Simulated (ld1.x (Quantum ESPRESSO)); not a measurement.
# Sb: generating and testing a TM potential

Task: generate the file, and judge it by its errors in other configurations, its logarithmic derivatives, its ghosts and its cutoff.

Method: ld1.x (Quantum ESPRESSO) 7.5, PBEsol, scalar-relativistic.

### Step 1. Settings

The settings as typed:

```
element                 : antimony (Sb, Z = 51)
type                    : norm-conserving Troullier–Martins (Kleinman–Bylander form)
frozen core             : [Kr]
valence charge          : 15
reference configuration : 4d10 5s2 5p2.75 (charge +0.25)
partial waves           : 5s (bound): rc 1.90 bohr; 5p (bound): rc 2.45 bohr; 4d (bound): rc 1.20 bohr
local potential         : the d channel
core correction         : Bessel-smoothed model core inside 0.90 bohr
```

An earlier all-electron run gives the scale for the radii.

All-electron outer shells of the reference configuration (PBEsol, scalar-relativistic, ld1.x):

```tsv
shell	level (eV)	outermost node (bohr)	outermost maximum (bohr)
4s	-150.60	0.39	0.73
4p	-103.61	0.39	0.76
4d	-35.43	0.38	0.84
5s	-14.72	0.95	1.88
5p	-6.53	1.04	2.32
```

### Step 2. Generating the potential

Contents of Sb.in:

```
 &input
   title='Sb', zed=51., rel=1, dft='PBESOL', iswitch=3,
   config='[Kr] 4d10 5s2 5p2.75',
   nld=3, rlderiv=2.65, eminld=-5.0, emaxld=5.0, deld=0.02
 /
 &inputp
   pseudotype=2, tm=.true., lloc=2,
   nlcc=.true., new_core_ps=.true., rcore=0.90,
   file_pseudopw='Sb.UPF', file_wfcaegen='ae.wfc', file_wfcncgen='nc.wfc', file_beta='beta', file_chi='chi'
 /
3
5S  1  0   2.00   0.00  1.90  1.90  0.0
5P  2  1   2.75   0.00  2.45  2.45  0.0
4D  3  2  10.00   0.00  1.20  1.20  0.0
 &test
   configts(1)='4d10 5s2 5p2.75'
 /
```

Launch:

```sh
$ ld1.x < Sb.in > Sb.out
```

What the program wrote to Sb.out (without the banner and most projector matrices):

```text
     Program LD1 v.7.5
     --------------------------- All-electron run ----------------------------

     Sb
     scalar relativistic calculation

     atomic number is 51.00
     dft =PBESOL   lsd =0 sic =0 latt =0  beta=0.20 tr2=1.0E-14
     Exchange-correlation= PBESOL
                           (   1   4  10   8   0   0   0)
     mesh =1243 r(mesh) =  98.80758 a.u. xmin = -7.00 dx = 0.01250
     1 Ry =  13.60569312 eV, c = 137.03599908

     n l     nl                  e(Ry)          e(Ha)          e(eV)
     1 0     1S 1( 2.00)     -2226.4319     -1113.2159    -30292.1491
     2 0     2S 1( 2.00)      -338.9400      -169.4700     -4611.5130
     2 1     2P 1( 6.00)      -304.3467      -152.1733     -4140.8473
     3 0     3S 1( 2.00)       -66.5489       -33.2744      -905.4434
     3 1     3P 1( 6.00)       -55.2742       -27.6371      -752.0441
     4 0     4S 1( 2.00)       -11.0690        -5.5345      -150.6020
     4 1     4P 1( 6.00)        -7.6154        -3.8077      -103.6121
     3 2     3D 1(10.00)       -38.0582       -19.0291      -517.8088
     4 2     4D 1(10.00)        -2.6040        -1.3020       -35.4290
     5 0     5S 1( 2.00)        -1.0820        -0.5410       -14.7209
     5 1     5P 1( 2.75)        -0.4803        -0.2401        -6.5346

     final scf error:  7.9E-15 reached in  25 iterations

     Etot =  -12957.155209 Ry,   -6478.577604 Ha, -176291.077516 eV

     Ekin =   13551.007001 Ry,    6775.503500 Ha,  184370.842759 eV
     Encl =  -31336.690814 Ry,  -15668.345407 Ha, -426357.398699 eV
     Eh   =    5162.929706 Ry,    2581.464853 Ha,   70245.237199 eV
     Exc  =    -334.401102 Ry,    -167.200551 Ha,   -4549.758775 eV

     normalization and overlap integrals

     s(1S/1S) =  1.000000  <r> =   0.0284  <r2> =    0.0011  r(max) =   0.0184
     s(2S/2S) =  1.000000  <r> =   0.1227  <r2> =    0.0177  r(max) =   0.1034
     s(2P/2P) =  1.000000  <r> =   0.1071  <r2> =    0.0140  r(max) =   0.0826
     s(3S/3S) =  1.000000  <r> =   0.3308  <r2> =    0.1251  r(max) =   0.2991
     s(3P/3P) =  1.000000  <r> =   0.3289  <r2> =    0.1255  r(max) =   0.2918
     s(4S/4S) =  1.000000  <r> =   0.7908  <r2> =    0.7074  r(max) =   0.7266
     s(4P/4P) =  1.000000  <r> =   0.8524  <r2> =    0.8298  r(max) =   0.7639
     s(3D/3D) =  1.000000  <r> =   0.3055  <r2> =    0.1107  r(max) =   0.2449
     s(4D/4D) =  1.000000  <r> =   1.0307  <r2> =    1.2560  r(max) =   0.8442
     s(5S/5S) =  1.000000  <r> =   2.2074  <r2> =    5.5397  r(max) =   1.8789
     s(5P/5P) =  1.000000  <r> =   2.8346  <r2> =    9.2938  r(max) =   2.3237

     ------------------------ End of All-electron run ------------------------

     --------------------- Generating NC pseudopotential ---------------------

      Generating local pot.: lloc=2, matching radius rcloc =   1.2000

      Computing core charge for nlcc:

       r > 0.91 : true rho core
      Core charge pseudized with two Bessel functions
      Integrated core pseudo-charge :  12.27

      Wfc   5S  rcut= 1.903  Using Troullier-Martins method

      Wfc   5P  rcut= 2.443  Using Troullier-Martins method

     ------------------- End of pseudopotential generation -------------------

     [... the all-electron block is printed once more ...]


     Computing logarithmic derivative in   2.64969
     Computing logarithmic derivative in   2.64969
     Computing the partial wave expansion
     R is outside the sphere for l=    0 j= 0.00
     R is outside the sphere for l=    1 j= 0.00
       no projector for channel:   2

     ---------------------- Testing the pseudopotential ----------------------

     Sb
     scalar relativistic calculation

     atomic number is 51.00   valence charge is 15.00
     dft =PBESOL   lsd =0 sic =0 latt =0  beta=0.20 tr2=1.0E-14
     mesh =1243 r(mesh) =  98.80758 xmin = -7.00 dx = 0.01250

     n l     nl             e AE (Ry)        e PS (Ry)    De AE-PS (Ry)
     3 2     4D   1(10.00)       -2.60398       -2.60401        0.00003
     1 0     5S   1( 2.00)       -1.08197       -1.08197        0.00001
     2 1     5P   1( 2.75)       -0.48028       -0.48029        0.00000

     eps = 1.6E-15  iter = 19

     Etot =  -12957.155209 Ry,   -6478.577604 Ha, -176291.077516 eV
     Etotps =  -189.714011 Ry,     -94.857005 Ha,   -2581.190610 eV

     Ekin =     115.405498 Ry,      57.702749 Ha,    1570.171789 eV
     Encl =    -393.214867 Ry,    -196.607434 Ha,   -5349.960812 eV
     Ehrt =     136.621067 Ry,      68.310533 Ha,    1858.824311 eV
     Ecxc =     -51.979243 Ry,     -25.989622 Ha,    -707.213630 eV
     (Ecc =     -26.689048 Ry,     -13.344524 Ha,    -363.122994 eV)
     Epseu=       3.453535 Ry,       1.726767 Ha,      46.987732 eV

     ---------------------- End of pseudopotential test ----------------------
```

It took 1.6 s on 1 thread of Neoverse-V2, shared host. This counts the later configuration tests of the new file too.

All-electron and pseudo partial waves u(r) = r·R(r), from the program's wave files:

```
r (bohr)    5p AE   5p PS
   0.123  -0.0066  0.0029
   0.245   0.1859  0.0116
   0.368   0.0279  0.0263
   0.490  -0.1809  0.0471
   0.613  -0.2863  0.0745
   0.735  -0.2767  0.1084
   0.858  -0.1899  0.1495
   0.980  -0.0666  0.1971
   1.103   0.0678  0.2513
   1.225   0.1951  0.3101
   1.348   0.3090  0.3724
   1.470   0.4047  0.4343
   1.593   0.4832  0.4935
   1.715   0.5441  0.5458
   1.838   0.5903  0.5893
   1.960   0.6227  0.6217
   2.083   0.6438  0.6434
   2.205   0.6550  0.6549
   2.328   0.6579  0.6579
   2.450   0.6541  0.6541
   2.573   0.6448  0.6448
   2.695   0.6311  0.6311
   2.818   0.6138  0.6138
   2.940   0.5940  0.5940
   3.063   0.5721  0.5721
   3.185   0.5489  0.5489
```

### Step 3. Testing the new file in other configurations

Contents of Sb.test.in:

```
 &input
   title='Sb', zed=51., rel=1, dft='PBESOL', iswitch=2,
   config='[Kr] 4d10 5s2 5p2.75'
 /
 &test
   file_pseudo='Sb.UPF', nconf=8,
   configts(1)='4d10 5s2 5p2.75',
   configts(2)='4d10 5s2 5p3',
   configts(3)='4d10 5s2 5p2',
   configts(4)='4d10 5s2 5p1',
   configts(5)='4d10 5s1 5p4',
   configts(6)='4d10 5s1 5p0',
   configts(7)='4d10 5s1 5p3',
   configts(8)='4d9 5s2 5p3'
 /
```

Launch:

```sh
$ ld1.x < Sb.test.in > Sb.test.out
```

Sb.test.out, the pseudopotential blocks, each with the warnings that came before it:

```text
     ---------------------- Testing the pseudopotential ----------------------

     Sb
     scalar relativistic calculation

     atomic number is 51.00   valence charge is 15.00
     dft =PBESOL   lsd =0 sic =0 latt =0  beta=0.20 tr2=1.0E-14
     mesh =1243 r(mesh) =  98.80758 xmin = -7.00 dx = 0.01250

     n l     nl             e AE (Ry)        e PS (Ry)    De AE-PS (Ry)
     3 2     4D   1(10.00)       -2.60398       -2.60401        0.00003
     1 0     5S   1( 2.00)       -1.08197       -1.08197        0.00001
     2 1     5P   1( 2.75)       -0.48028       -0.48029        0.00000

     eps = 6.2E-15  iter = 22

     Etot =  -12957.155209 Ry,   -6478.577604 Ha, -176291.077515 eV
     Etotps =  -189.714010 Ry,     -94.857005 Ha,   -2581.190607 eV

     Ekin =     115.405499 Ry,      57.702749 Ha,    1570.171801 eV
     Encl =    -393.214867 Ry,    -196.607434 Ha,   -5349.960816 eV
     Ehrt =     136.621067 Ry,      68.310533 Ha,    1858.824308 eV
     Ecxc =     -51.979243 Ry,     -25.989622 Ha,    -707.213631 eV
     (Ecc =     -26.689048 Ry,     -13.344524 Ha,    -363.122994 eV)
     Epseu=       3.453535 Ry,       1.726767 Ha,      46.987731 eV

     ---------------------- End of pseudopotential test ----------------------

     ---------------------- Testing the pseudopotential ----------------------

     Sb
     [...]
     n l     nl             e AE (Ry)        e PS (Ry)    De AE-PS (Ry)
     3 2     4D   1(10.00)       -2.45853       -2.45924        0.00071
     1 0     5S   1( 2.00)       -0.94636       -0.94643        0.00007
     2 1     5P   1( 3.00)       -0.35604       -0.35606        0.00002

     eps = 2.8E-15  iter = 15

     Etot =  -12957.259598 Ry,   -6478.629799 Ha, -176292.497799 eV
     Etotps =  -189.818430 Ry,     -94.909215 Ha,   -2582.611304 eV
     dEtot_ae =      -0.104389 Ry
     dEtot_ps =      -0.104419 Ry,   Delta E=       0.000030 Ry

     [...]
     ---------------------- End of pseudopotential test ----------------------

     ---------------------- Testing the pseudopotential ----------------------

     Sb
     [...]
     n l     nl             e AE (Ry)        e PS (Ry)    De AE-PS (Ry)
     3 2     4D   1(10.00)       -3.08460       -3.08161       -0.00299
     1 0     5S   1( 2.00)       -1.52208       -1.52184       -0.00024
     2 1     5P   1( 2.00)       -0.88420       -0.88410       -0.00010

     eps = 4.9E-15  iter = 17

     Etot =  -12956.646314 Ry,   -6478.323157 Ha, -176284.153656 eV
     Etotps =  -189.205030 Ry,     -94.602515 Ha,   -2574.265570 eV
     dEtot_ae =       0.508894 Ry
     dEtot_ps =       0.508981 Ry,   Delta E=      -0.000087 Ry

     [...]
     ---------------------- End of pseudopotential test ----------------------

     ---------------------- Testing the pseudopotential ----------------------

     Sb
     [...]
     n l     nl             e AE (Ry)        e PS (Ry)    De AE-PS (Ry)
     3 2     4D   1(10.00)       -3.80979       -3.80042       -0.00937  !
     1 0     5S   1( 2.00)       -2.16863       -2.16808       -0.00055
     2 1     5P   1( 1.00)       -1.47929       -1.47911       -0.00018

     eps = 6.3E-15  iter = 18

     Etot =  -12955.469481 Ry,   -6477.734741 Ha, -176268.142026 eV
     Etotps =  -188.028057 Ry,     -94.014028 Ha,   -2558.252037 eV
     dEtot_ae =       1.685727 Ry
     dEtot_ps =       1.685954 Ry,   Delta E=      -0.000226 Ry

     [...]
     ---------------------- End of pseudopotential test ----------------------

     ---------------------- Testing the pseudopotential ----------------------

     Sb
     [...]
     n l     nl             e AE (Ry)        e PS (Ry)    De AE-PS (Ry)
     3 2     4D   1(10.00)       -2.56129       -2.56286        0.00157
     1 0     5S   1( 1.00)       -1.00500       -1.00519        0.00019
     2 1     5P   1( 4.00)       -0.39863       -0.39852       -0.00011

     eps = 2.7E-15  iter = 23

     Etot =  -12956.661195 Ry,   -6478.330597 Ha, -176284.356111 eV
     Etotps =  -189.219816 Ry,     -94.609908 Ha,   -2574.466756 eV
     dEtot_ae =       0.494014 Ry
     dEtot_ps =       0.494194 Ry,   Delta E=      -0.000180 Ry

     [...]
     ---------------------- End of pseudopotential test ----------------------

     Warning: n=2, l=1 expected 0 nodes, found 1
     ---------------------- Testing the pseudopotential ----------------------

     Sb
     [...]
     n l     nl             e AE (Ry)        e PS (Ry)    De AE-PS (Ry)
     3 2     4D   1(10.00)       -5.57617       -5.55037       -0.02580  !
     1 0     5S   1( 1.00)       -3.65792       -3.65966        0.00173
     2 1     5P   1( 0.00)       -2.85384       -2.97458        0.12074  !

     eps = 2.8E-15  iter = 12

     Etot =  -12950.414452 Ry,   -6475.207226 Ha, -176199.364848 eV
     Etotps =  -182.971588 Ry,     -91.485794 Ha,   -2489.455275 eV
     dEtot_ae =       6.740757 Ry
     dEtot_ps =       6.742422 Ry,   Delta E=      -0.001666 Ry

     [...]
     ---------------------- End of pseudopotential test ----------------------

     ---------------------- Testing the pseudopotential ----------------------

     Sb
     [...]
     n l     nl             e AE (Ry)        e PS (Ry)    De AE-PS (Ry)
     3 2     4D   1(10.00)       -3.18822       -3.18635       -0.00187
     1 0     5S   1( 1.00)       -1.58275       -1.58264       -0.00011
     2 1     5P   1( 3.00)       -0.93236       -0.93209       -0.00027

     eps = 7.4E-15  iter = 13

     Etot =  -12956.002182 Ry,   -6478.001091 Ha, -176275.389786 eV
     Etotps =  -188.560849 Ry,     -94.280424 Ha,   -2565.501044 eV
     dEtot_ae =       1.153027 Ry
     dEtot_ps =       1.153162 Ry,   Delta E=      -0.000135 Ry

     [...]
     ---------------------- End of pseudopotential test ----------------------

     BEWARE! Errors in PS-KS equations
     Warning: n=1, l=0 expected 0 nodes, found 1
     Warning: n=3, l=2 expected 0 nodes, found 1
     ---------------------- Testing the pseudopotential ----------------------

     Sb
     [...]
     n l     nl             e AE (Ry)        e PS (Ry)    De AE-PS (Ry)
     3 2     4D   1( 9.00)       -3.55021       -0.00000       -3.55021  !
     1 0     5S   1( 2.00)       -1.68730       -0.00005       -1.68725  !
     2 1     5P   1( 3.00)       -0.99488       -0.00042       -0.99446  !

     eps = 8.3E-15  iter = 58

     Etot =  -12954.269418 Ry,   -6477.134709 Ha, -176251.814340 eV
     Etotps =   -54.410082 Ry,     -27.205041 Ha,    -740.286884 eV
     dEtot_ae =       2.885790 Ry
     dEtot_ps =     135.303928 Ry,   Delta E=    -132.418138 Ry

     [...]
     ---------------------- End of pseudopotential test ----------------------
```

1 test gave no usable energy difference (4d9 5s2 5p3).

Excitation and ionisation energies from 4d10 5s2 5p2.75, with the error of the potential. A star marks tests that logged a warning.

```tsv
valence configuration	charge	ΔE all-electron (eV)	error AE − PS (meV)
4d10 5s2 5p3	0	-1.420	+0.4
4d10 5s2 5p2	+1	6.924	-1.2
4d10 5s2 5p1	+2	22.935	-3.1
4d10 5s1 5p4	0	6.721	-2.4
4d10 5s1 5p0 *	+4	91.713	-23
4d10 5s1 5p3	+1	15.688	-1.8
```

### Step 4. Does it scatter like the atom?

Taken from the files of the generation run. The phase is arctan(r·u′/u) with u = r·R, unwrapped, with energies in Ry. A pole is an energy at which the radial function vanishes at the test radius. The pseudo phase is shifted by a multiple of π to meet the all-electron one at the reference energy. Levels narrower than the energy grid can be missing from the poles. The last column is the largest difference on the grid between −1 and +1 Ry.

| channel | radius (bohr) | reference (Ry) | poles AE | poles PS | window around the reference with phases within 0.05 rad (Ry) | largest difference near zero (rad) |
| --- | --- | --- | --- | --- | --- | --- |
| s | 2.65 | -1.08 | 0.01 | -0.01, 4.93 | below 1.7 | 0.015 |
| p | 2.65 | -0.48 | 1.26 | 1.23 | below 3.2 | 0.004 |
| d | 2.65 | -2.60 | -2.56, 3.49 | -2.56, 3.49 | the whole range | 0.001 |

Phases (rad) along the scan:

```
E (Ry)    s AE    s PS    p AE    p PS
 -5.00   1.371   1.371   1.383   1.383
 -4.48   1.354   1.353   1.369   1.369
 -3.96   1.331   1.330   1.351   1.351
 -3.44   1.298   1.297   1.328   1.328
 -2.92   1.246   1.245   1.297   1.296
 -2.40   1.150   1.148   1.250   1.249
 -1.88   0.897   0.894   1.169   1.168
 -1.36  -0.224  -0.226   1.000   0.999
 -0.84  -1.259  -1.259   0.474   0.473
 -0.32  -1.499  -1.501  -0.791  -0.792
  0.20  -1.603  -1.608  -1.307  -1.308
  0.72  -1.672  -1.682  -1.479  -1.482
  1.24  -1.734  -1.756  -1.568  -1.573
  1.76  -1.806  -1.858  -1.630  -1.638
  2.28  -1.912  -2.071  -1.684  -1.698
  2.80  -2.115  -2.883  -1.742  -1.770
  3.32  -2.659  -4.168  -1.819  -1.880
  3.84  -3.728  -4.500  -1.945  -2.123
  4.36  -4.248  -4.627  -2.228  -2.978
  4.88  -4.440  -4.706  -3.075  -4.098
```

### Step 5. Cutoff and ghost test in a Bessel basis

A separate test, outside the generator: the pseudo-atom's Hamiltonian at the reference potential is diagonalised in spherical Bessel functions j_l(qr) that vanish at 20 bohr, with q² up to the cutoff.

All-electron valence levels (Ry): 5s -1.0820, 5p -0.4803, 4d -2.6040. The lowest levels of each channel (Ry) by cutoff; the last column sums, over occupied levels, occupation times the distance from the level at 400 Ry. A positive value at high cutoff is not a bound level.

```
cutoff (Ry)      s #1     s #2     p #1     p #2     d #1    f #1  Σ f·Δε (mRy)
          8   -2.2856  -1.0401  -0.4752  -0.0244  -0.2035  0.0722       24102.9
         21  -12.0112  -1.0771  -0.5505  -0.4699  -1.1626  0.0722       14452.2
         45  -15.6795  -1.0818  -4.9577  -0.4803  -2.2933  0.0722        3107.4
         70  -15.9170  -1.0820  -5.5305  -0.4803  -2.5737  0.0722         303.5
        100  -15.9228  -1.0820  -5.5874  -0.4803  -2.6030  0.0722           9.9
        120  -15.9237  -1.0820  -5.5877  -0.4803  -2.6038  0.0722           2.0
        180  -15.9253  -1.0820  -5.5886  -0.4803  -2.6040  0.0722           0.4
        230  -15.9254  -1.0820  -5.5888  -0.4803  -2.6040  0.0722           0.0
        400  -15.9254  -1.0820  -5.5888  -0.4803  -2.6040  0.0722           0.0
```

The sum stays within 10 mRy from 100 Ry and within 1 mRy from 180 Ry. The sum leaves out empty levels, which can need more. Ghost test: ghost states, bound below the all-electron valence or empty levels of the same l: s at -216.7 eV, p at -76.0 eV.

### Step 6. What came out

| quantity | value |
| --- | --- |
| cutoffs for 10 and 1 mRy, occupied levels | 100 Ry and 180 Ry |
| bound ghosts | s at -216.68 eV, p at -76.04 eV |
| largest test error (AE − PS) | -23 meV, for 4d10 5s1 5p0 (one of 2 tests with a warning) (1 test unsolved) |
| largest phase difference near zero energy, channels read | 0.015 rad |

In words: It has a bound ghost (s, p), a state that the atom doesn't have, and that rules the file out. The worst unpolarised test, 4d10 5s1 5p0, is off by 23 meV on 91.7 eV; by total energies transferability rates as good where solved. Atomic tests can pass in spite of a ghost, since they solve only for the levels asked. Of the tests 1 gave no usable energy difference, which is a warning in itself. By its cutoff, 100 Ry for the looser tolerance, it is hard. The slowest occupied level is 4d: taken alone it needs 100 Ry to come within 1 mRy, against 30 Ry for 5s. Near zero energy the phases of the channels with partial waves agree within 0.015 rad. These are tests on the free atom; a crystal test is still owed.
